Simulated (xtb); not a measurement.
# CH3BFGa (SMILES F[CH]1[BH][GaH]1) at GFN2-xTB

Wanted: a structure relaxation of CH3BFGa. 

Program for the calculation: xtb 6.7.1 later snapshot.

6 further runs of the same task are left out: 6 set aside as unsound or not needed.

### 1 The system as given

CH3BFGa has 7 atoms, charge 0, and is taken as a singlet. SMILES: `F[CH]1[BH][GaH]1`. The shape comes from a force field and isn't a relaxed structure. The run starts from this shape.

Bond lengths: F1–C2 1.405 Å, C2–B3 1.561 Å, C2–Ga4 1.781 Å, B3–Ga4 1.876 Å, C2–H5 1.127 Å, B3–H6 1.212 Å. Angles: F1–C2–B3 108.6°, F1–C2–Ga4 174.8°, B3–C2–Ga4 67.9°, C2–B3–Ga4 61.6°, C2–Ga4–B3 50.4°, F1–C2–H5 108.2°, B3–C2–H5 109.9°, Ga4–C2–H5 70.2°, C2–B3–H6 150.5°, Ga4–B3–H6 147.7°.

### 2 A structure relaxation at GFN2-xTB

input.xyz reads:

```xyz
7

F     -0.83290000    -1.60690000     0.58860000
C     -0.43330000    -0.54230000    -0.23590000
B      0.64710000     0.29430000     0.51790000
Ga     0.22590000     0.76590000    -1.24830000
H      0.00650000    -0.97480000    -1.17950000
H      1.33710000     0.49120000     1.49440000
H     -0.88910000     1.50460000     0.01730000
```

On the command line:

```
$ xtb input.xyz --gfn 2 --opt tight > xtb.out
```

Output:

```text
* xtb version 6.7.1
[...]
          :  # basis functions                  25          :
[...]
          :  # electrons                        20          :
[...]
          :  Hamiltonian                  GFN2-xTB          :
[...]
          :  net charge                          0          :
          :  unpaired electrons                  0          :
[...]
   *** convergence criteria satisfied after 18 iterations ***
[...]
   *** GEOMETRY OPTIMIZATION CONVERGED AFTER 41 ITERATIONS ***
[...]
   *** convergence criteria satisfied after 3 iterations ***
[...]
         ::                     SUMMARY                     ::
         :::::::::::::::::::::::::::::::::::::::::::::::::::::
         :: total energy             -10.831122830267 Eh    ::
         :: gradient norm              0.000248736577 Eh/a0 ::
         :: HOMO-LUMO gap              3.912608494978 eV    ::
         ::.................................................::
         :: SCC energy               -10.898607674908 Eh    ::
         :: -> isotropic ES            0.038910754533 Eh    ::
         :: -> anisotropic ES          0.005863535660 Eh    ::
         :: -> anisotropic XC          0.001849492664 Eh    ::
         :: -> dispersion             -0.003575755231 Eh    ::
         :: repulsion energy           0.067484844642 Eh    ::
         :: add. restraining           0.000000000000 Eh    ::
         :: total charge               0.000000000000 e     ::
         :::::::::::::::::::::::::::::::::::::::::::::::::::::
[...]
        10        2.0000           -0.3419434              -9.3048 (HOMO)
        11                         -0.1981577              -5.3921 (LUMO)
[...]
     #   Z          covCN         q      C6AA      α(0)
     1   9          1.317    -0.237    11.609     4.026
     2   6          3.320    -0.090    27.916     8.410
     3   5          2.784     0.165    18.801     7.249
     4  31          1.289     0.346   273.816    40.750
     5   1          0.925     0.038     2.479     2.462
     6   1          0.937    -0.109     5.897     3.797
     7   1          0.938    -0.113     6.052     3.846
[...]
     #   Z sym  total        # sym  WBO       # sym  WBO       # sym  WBO
 ---------------------------------------------------------------------------
     1   9      1.238 --     2      0.700     4      0.495
     2   6      3.562 --     3      1.395     5      0.940     1      0.700
                             4      0.505
     3   5      3.464 --     2      1.395     7      0.955     6      0.953
                             4      0.129
     4  31      1.181 --     2      0.505     1      0.495     3      0.129
     5   1      0.999 --     2      0.940
     6   1      0.988 --     3      0.953
     7   1      0.987 --     3      0.955
 ---------------------------------------------------------------------------
[...]
molecular dipole:
                 x           y           z       tot (Debye)
 q only:       -0.961       0.587      -0.941
   full:       -1.157       0.499      -1.017       4.116
molecular quadrupole (traceless):
[...]
          | TOTAL ENERGY              -10.831122830267 Eh   |
          | GRADIENT NORM               0.000248736577 Eh/α |
          | HOMO-LUMO GAP               3.912608494978 eV   |
           -------------------------------------------------
[...]
```

Standard error:

```text
normal termination of xtb
```

It also wrote xtbopt.xyz:

```text
7
 energy: -10.831122830267 gnorm: 0.000248736577 xtb: 6.7.1
F           -1.17286339736694       -1.19553813653581        0.15683840911570
C            0.01346332169487       -0.39695180342688       -0.38694451343584
B            0.75303126401910        0.45848933826006        0.55969671356025
Ga          -2.00716137224095        0.42049606433854       -1.00869411208111
H            0.42874971515727       -1.04896522402154       -1.14890107074594
H            0.29083043708056        0.75598312215977        1.59843778444077
H            1.75525003165595        0.93848663922599        0.18406678914605
```

It took 0.095 s on 1 thread of Arm Neoverse V2, shared host.

Steps, from the record of the run:

| step | energy from the first frame kept (eV) |
| --- | --- |
| 0 | 0.0000 |
| 2 | -3.2189 |
| 4 | -4.3921 |
| 6 | -4.6491 |
| 8 | -5.1150 |
| 10 | -5.4525 |
| 12 | -5.6198 |
| 14 | -5.7074 |
| 16 | -5.7754 |
| 18 | -5.9453 |
| 20 | -6.1404 |
| 22 | -6.3937 |
| 24 | -6.7821 |
| 26 | -6.9656 |
| 28 | -6.9482 |
| 30 | -7.0389 |
| 32 | -7.0482 |
| 34 | -7.0490 |
| 36 | -7.0493 |
| 38 | -7.0494 |
| 40 | -7.0495 |

After the run. Bond lengths: F1–C2 1.530 Å, C2–B3 1.475 Å, C2–Ga4 2.267 Å, C2–H5 1.085 Å, B3–H6 1.175 Å, B3–H7 1.173 Å. Angles: F1–C2–B3 117.6°, F1–C2–Ga4 66.1°, B3–C2–Ga4 114.5°, F1–C2–H5 103.5°, B3–C2–H5 127.4°, Ga4–C2–H5 111.4°, C2–B3–H6 121.1°, C2–B3–H7 117.4°, H6–B3–H7 121.0°.

### 3 Outcome

At GFN2-xTB:

| quantity | value |
| --- | --- |
| total energy at the end | -10.83112 Eh |
| dipole moment | 4.12 D |
| HOMO energy | -9.30 eV |
| LUMO energy | -5.39 eV |
| HOMO–LUMO gap | 3.91 eV |
| dispersion energy | -9.39 kJ/mol |
| mean polarisability (D4 model) | 70.5 bohr³ |

What this shows: At the final geometry: Bond lengths: F1–C2 1.530 Å, C2–B3 1.475 Å, C2–Ga4 2.267 Å, C2–H5 1.085 Å, B3–H6 1.175 Å, B3–H7 1.173 Å. Angles: F1–C2–B3 117.6°, F1–C2–Ga4 66.1°, B3–C2–Ga4 114.5°, F1–C2–H5 103.5°, B3–C2–H5 127.4°, Ga4–C2–H5 111.4°, C2–B3–H6 121.1°, C2–B3–H7 117.4°, H6–B3–H7 121.0°. The optimisation took 41 steps and changed the energy by -7.050 eV. Bonds broke or formed on the way. Mulliken charges run from -0.24 on F1 to +0.35 on Ga4.
